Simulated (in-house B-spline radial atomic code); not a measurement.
# Cn²⁺: excited configurations

Wanted: excitation energies of Cn²⁺ as differences of total energies (ΔSCF).

Method: scalar-relativistic (spin-free one-electron X2C) PBE0, spin-polarised, spherical density, exact exchange averaged over the configuration, Fermi nucleus, basis-set limit. Code: in-house B-spline radial atomic code version 1.

## (1) The atom as given

| Property | Result |
| --- | --- |
| element | copernicium (Z = 112) |
| charge | +2 |
| electrons | 110 |
| configuration | [Rn] 5f14 6d9 7s1 |
| Hamiltonian | scalar-relativistic (X2C) |
| nucleus | Fermi, rms radius 6.072 fm |

The outer shells:

[Rn] 5f14 6d9 7s1
```
[Rn] core
5f [↑↓][↑↓][↑↓][↑↓][↑↓][↑↓][↑↓]
6d [↑↓][↑↓][↑↓][↑↓][↑ ]
7s [↑ ]
```

Where spins are not typed, each open shell is filled with up spins first.

The configuration is taken from the isoelectronic series, and need not be the lowest at this charge.

## (2) The base configuration

Input settings:

```ini
Z = 112
electrons = 110.0
configuration = [Rn] 5f14 6d9 7s1
hamiltonian = x2c
method = pbe0
spin_polarised = True
nucleus = fermi
rms_radius = 6.071585889341805
mass_number = 285
atomic_mass = 285.177227
speed_of_light = 137.035999084
exact_exchange = averaged over the configuration
```

Launch:

```
python run_scf.py task.json out
```

One command runs all members of the session, one after another, from task.json.

From the run's result record (rounded, not every field):

```text
{
  "status": "converged",
  "scf [iteration, energy, orbital gradient]": [
    [1, -47015.0188114, 3.25],
    [2, -47022.6366669, 0.345],
    [3, -47023.4469388, 0.127],
    [4, -47023.5209849, 0.051],
    [5, -47023.5269383, 0.0118],
    [6, -47023.5280911, 0.00205],
    [7, -47023.528151, 0.000159],
    [8, -47023.5281516, 7.82e-05],
    [9, -47023.5281518, 4.63e-06],
    [10, -47023.5281518, 2.36e-07]
  ],
  "energy [hartree]": {"total": -47023.5281518, "kinetic": 67110.3016935, "nuclear": -130227.444039, "coulomb": 16810.6246405, "exact_exchange": -175.508166664, "xc": -541.502280558},
  "orbitals [hartree, bohr; first row names the columns]": [
    ["name", "occ", "eps", "<r>", "<r^2>", "<1/r>", "r_max"],
    ["1s up", 1.0, -7028.4898, 0.0087509, 0.00011696, 233.97, 0.0041155],
    ["1s down", 1.0, -7028.4874, 0.0087509, 0.00011696, 233.97, 0.0041155],
    ["2s up", 1.0, -1431.7303, 0.039912, 0.0019688, 58.613, 0.034008],
    ["2s down", 1.0, -1431.7273, 0.039912, 0.0019688, 58.613, 0.034008],
    ["2p up", 3.0, -1095.2505, 0.040305, 0.0020215, 32.903, 0.030566],
    ["2p down", 3.0, -1095.2482, 0.040305, 0.0020215, 32.903, 0.030566],
    ["3s up", 1.0, -385.12631, 0.10665, 0.013211, 19.544, 0.099504],
    ["3s down", 1.0, -385.12451, 0.10665, 0.013211, 19.543, 0.099504],
    ["3p up", 3.0, -294.96678, 0.11533, 0.015586, 12.911, 0.1068],
    ["3p down", 3.0, -294.96553, 0.11533, 0.015586, 12.911, 0.1068],
    ["3d up", 5.0, -232.66125, 0.10814, 0.013669, 11.079, 0.089292],
    ["3d down", 5.0, -232.65941, 0.10814, 0.013669, 11.079, 0.089293],
    ["4s up", 1.0, -110.87387, 0.2292, 0.059559, 8.0123, 0.22102],
    ["4s down", 1.0, -110.87072, 0.22921, 0.05956, 8.0122, 0.22102],
    ["4p up", 3.0, -81.473166, 0.25503, 0.074088, 5.8086, 0.24499],
    ["4p down", 3.0, -81.470817, 0.25503, 0.074087, 5.8086, 0.24499],
    ["4d up", 5.0, -58.063319, 0.26605, 0.081432, 5.0237, 0.24999],
    ["4d down", 5.0, -58.060549, 0.26605, 0.081432, 5.0237, 0.24999],
    ["5s up", 1.0, -29.366419, 0.45463, 0.2314, 3.5863, 0.44101],
    ["5s down", 1.0, -29.359912, 0.45466, 0.23143, 3.5859, 0.44103],
    ["5p up", 3.0, -19.521897, 0.52108, 0.3049, 2.7283, 0.5005],
    ["5p down", 3.0, -19.516599, 0.52108, 0.3049, 2.7283, 0.5005],
    ["4f up", 7.0, -37.488523, 0.25294, 0.073726, 4.6262, 0.21054],
    ["4f down", 7.0, -37.486466, 0.25294, 0.073723, 4.6262, 0.21055],
    ["5d up", 5.0, -11.062579, 0.59316, 0.39854, 2.2746, 0.55497],
    ["5d down", 5.0, -11.056992, 0.59321, 0.39861, 2.2743, 0.555],
    ["6s up", 1.0, -5.9415084, 0.93376, 0.97207, 1.5525, 0.87683],
    ["6s down", 1.0, -5.9207838, 0.93272, 0.96968, 1.5544, 0.87659],
    ["6p up", 3.0, -3.2549705, 1.1572, 1.5001, 1.1487, 1.0546],
    ["6p down", 3.0, -3.2193047, 1.1515, 1.4844, 1.155, 1.0524],
    ["5f up", 7.0, -3.6055963, 0.71077, 0.58755, 1.8256, 0.61397],
    ["5f down", 7.0, -3.5984826, 0.70978, 0.58557, 1.8274, 0.61384],
    ["6d up", 5.0, -1.1279361, 1.6401, 3.0771, 0.78449, 1.3786],
    ["6d down", 4.0, -1.0829793, 1.6341, 3.0598, 0.78954, 1.3709],
    ["7s up", 1.0, -1.0726135, 2.2276, 5.5422, 0.58669, 1.9937]
  ],
  "sum_r [bohr^k]": {"-1": 1265.345, "1": 56.18499, "2": 61.23513}
}
```

Wall time 0.48 s (1 thread, shared host).

## (3) Configuration [Rn] 5f14 6d9 7p1

The settings differ from step 2 so:

```diff
@@ -2,3 +2,3 @@
 electrons = 110.0
-configuration = [Rn] 5f14 6d9 7s1
+configuration = [Rn] 5f14 6d9 7p1
 hamiltonian = x2c
```

From the record:

```text
{
  "status": "converged",
  "scf [iteration, energy, orbital gradient]": [
    [1, -47014.4637079, 3.25],
    [2, -47022.1608041, 0.344],
    [3, -47022.9837633, 0.127],
    [4, -47023.0599398, 0.0511],
    [5, -47023.0661406, 0.0118],
    [6, -47023.0673316, 0.00203],
    [7, -47023.0673916, 0.000158],
    [8, -47023.0673922, 7.96e-05],
    [9, -47023.0673924, 4.48e-06],
    [10, -47023.0673924, 1.66e-07]
  ],
  "energy [hartree]": {"total": -47023.0673924, "kinetic": 67108.6821644, "nuclear": -130216.684676, "coulomb": 16801.7695229, "exact_exchange": -175.437024917, "xc": -541.397378358},
  "orbitals [hartree, bohr; first row names the columns]": [
    ["name", "occ", "eps", "<r>"],
    ["1s up", 1.0, -7028.5736, 0.0087509],
    ["1s down", 1.0, -7028.5733, 0.0087509],
    ["2s up", 1.0, -1431.8106, 0.039912],
    ["2s down", 1.0, -1431.8086, 0.039912],
    ["2p up", 3.0, -1095.3312, 0.040305],
    ["2p down", 3.0, -1095.329, 0.040305],
    ["3s up", 1.0, -385.20672, 0.10665],
    ["3s down", 1.0, -385.20574, 0.10665],
    ["3p up", 3.0, -295.04776, 0.11533],
    ["3p down", 3.0, -295.04668, 0.11533],
    ["3d up", 5.0, -232.7421, 0.10814],
    ["3d down", 5.0, -232.74043, 0.10814],
    ["4s up", 1.0, -110.9544, 0.22921],
    ["4s down", 1.0, -110.95222, 0.22921],
    ["4p up", 3.0, -81.554307, 0.25503],
    ["4p down", 3.0, -81.552319, 0.25503],
    ["4d up", 5.0, -58.144426, 0.26605],
    ["4d down", 5.0, -58.142051, 0.26605],
    ["5s up", 1.0, -29.446575, 0.45464],
    ["5s down", 1.0, -29.441471, 0.45466],
    ["5p up", 3.0, -19.602794, 0.52105],
    ["5p down", 3.0, -19.598112, 0.52107],
    ["4f up", 7.0, -37.569659, 0.25294],
    ["4f down", 7.0, -37.567945, 0.25294],
    ["5d up", 5.0, -11.14303, 0.59314],
    ["5d down", 5.0, -11.138359, 0.59319],
    ["6s up", 1.0, -6.01967, 0.93407],
    ["6s down", 1.0, -6.0017752, 0.93277],
    ["6p up", 3.0, -3.3325878, 1.1538],
    ["6p down", 3.0, -3.3006636, 1.151],
    ["5f up", 7.0, -3.6859249, 0.71068],
    ["5f down", 7.0, -3.6795837, 0.70976],
    ["6d up", 5.0, -1.1920105, 1.6259],
    ["6d down", 4.0, -1.1574362, 1.6178],
    ["7p up", 1.0, -0.64353452, 3.0396]
  ],
  "sum_r [bohr^k]": {"-1": 1265.243, "1": 56.8482, "2": 65.42604},
  "energy_minus_base [hartree]": 0.460759418
}
```

Wall time 0.35 s (1 thread, shared host).

energy_minus_base is the energy less that of the reference run.

## (4) Configuration [Rn] 5f13 6d9 7s1 8s1

The settings differ from step 3 so:

```diff
@@ -2,3 +2,3 @@
 electrons = 110.0
-configuration = [Rn] 5f14 6d9 7p1
+configuration = [Rn] 5f13 6d9 7s1 8s1
 hamiltonian = x2c
```

From the record:

```text
{
  "status": "converged",
  "scf [iteration, energy, orbital gradient]": [
    [1, -47010.6280534, 3.25],
    [2, -47019.0537903, 0.325],
    [3, -47020.111137, 0.13],
    [4, -47020.2040794, 0.0517],
    [5, -47020.2127733, 0.0134],
    [6, -47020.2142584, 0.00219],
    [7, -47020.21431, 0.000441],
    [8, -47020.2143109, 0.000148],
    [9, -47020.2143114, 3.14e-05],
    [10, -47020.2143114, 2.35e-06],
    [11, -47020.2143114, 2.4e-07]
  ],
  "energy [hartree]": {"total": -47020.2143114, "kinetic": 67109.210394, "nuclear": -130161.501009, "coulomb": 16747.9580007, "exact_exchange": -175.10766809, "xc": -540.774028728},
  "orbitals [hartree, bohr; first row names the columns]": [
    ["name", "occ", "eps", "<r>"],
    ["1s up", 1.0, -7029.0905, 0.0087509],
    ["1s down", 1.0, -7029.0872, 0.0087509],
    ["2s up", 1.0, -1432.3562, 0.039913],
    ["2s down", 1.0, -1432.3519, 0.039913],
    ["2p up", 3.0, -1095.8768, 0.040305],
    ["2p down", 3.0, -1095.8733, 0.040305],
    ["3s up", 1.0, -385.79011, 0.10665],
    ["3s down", 1.0, -385.77545, 0.10665],
    ["3p up", 3.0, -295.63136, 0.11533],
    ["3p down", 3.0, -295.61543, 0.11532],
    ["3d up", 5.0, -233.32482, 0.10815],
    ["3d down", 5.0, -233.30886, 0.10814],
    ["4s up", 1.0, -111.52407, 0.22919],
    ["4s down", 1.0, -111.5122, 0.22919],
    ["4p up", 3.0, -82.118532, 0.25501],
    ["4p down", 3.0, -82.109171, 0.255],
    ["4d up", 5.0, -58.707901, 0.26602],
    ["4d down", 5.0, -58.696926, 0.266],
    ["5s up", 1.0, -29.9985, 0.45433],
    ["5s down", 1.0, -29.955784, 0.45421],
    ["5p up", 3.0, -20.137966, 0.52028],
    ["5p down", 3.0, -20.087357, 0.52013],
    ["4f up", 7.0, -38.140087, 0.25288],
    ["4f down", 7.0, -38.123033, 0.25294],
    ["5d up", 5.0, -11.654665, 0.59101],
    ["5d down", 5.0, -11.594549, 0.59105],
    ["6s up", 1.0, -6.4029944, 0.92493],
    ["6s down", 1.0, -6.352455, 0.92509],
    ["6p up", 3.0, -3.645806, 1.1375],
    ["6p down", 3.0, -3.5905137, 1.1338],
    ["5f up", 7.0, -4.1545537, 0.70168],
    ["5f down", 6.0, -4.1088872, 0.70146],
    ["6d up", 5.0, -1.4161872, 1.5564],
    ["6d down", 4.0, -1.3609421, 1.5539],
    ["7s up", 1.0, -1.2729706, 2.1158],
    ["8s up", 1.0, -0.44772894, 4.7714]
  ],
  "sum_r [bohr^k]": {"-1": 1264.76, "1": 59.12446, "2": 81.64745},
  "energy_minus_base [hartree]": 3.31384036
}
```

Wall time 0.47 s (1 thread, shared host).

Radial density 4πr²n(r) and radial functions P(r) = rR(r):

```
r (bohr)      4πr²n  5f down  6d down
 0.00160      156.9   0.0000   0.0001
 0.00260      192.6   0.0000   0.0004
 0.00423      205.2   0.0000   0.0015
 0.00689      180.8   0.0002   0.0048
  0.0112      148.6   0.0009   0.0151
  0.0183      181.3   0.0050   0.0444
  0.0297      236.6   0.0239   0.1110
  0.0483      188.2   0.0979   0.2114
  0.0787      224.2   0.3140   0.2227
   0.128      177.4   0.6697  -0.0620
   0.208      181.8   0.6749  -0.3230
   0.339      86.58  -0.3124   0.1709
   0.552      71.84  -1.3052   0.4043
   0.899      30.81  -0.9557  -0.5208
    1.46      13.01  -0.2576  -0.9126
    2.38      2.339  -0.0227  -0.4333
    3.87     0.3428  -0.0004  -0.0700
    6.30     0.1341   0.0000  -0.0023
    10.3   0.001405   0.0000   0.0000
    16.7  1.120e-07   0.0000   0.0000
```

Clear maxima of the radial density (full grid of the record): 0.0042, 0.030, 0.10, 0.21 bohr.

(Continued in part 2 of 2.)
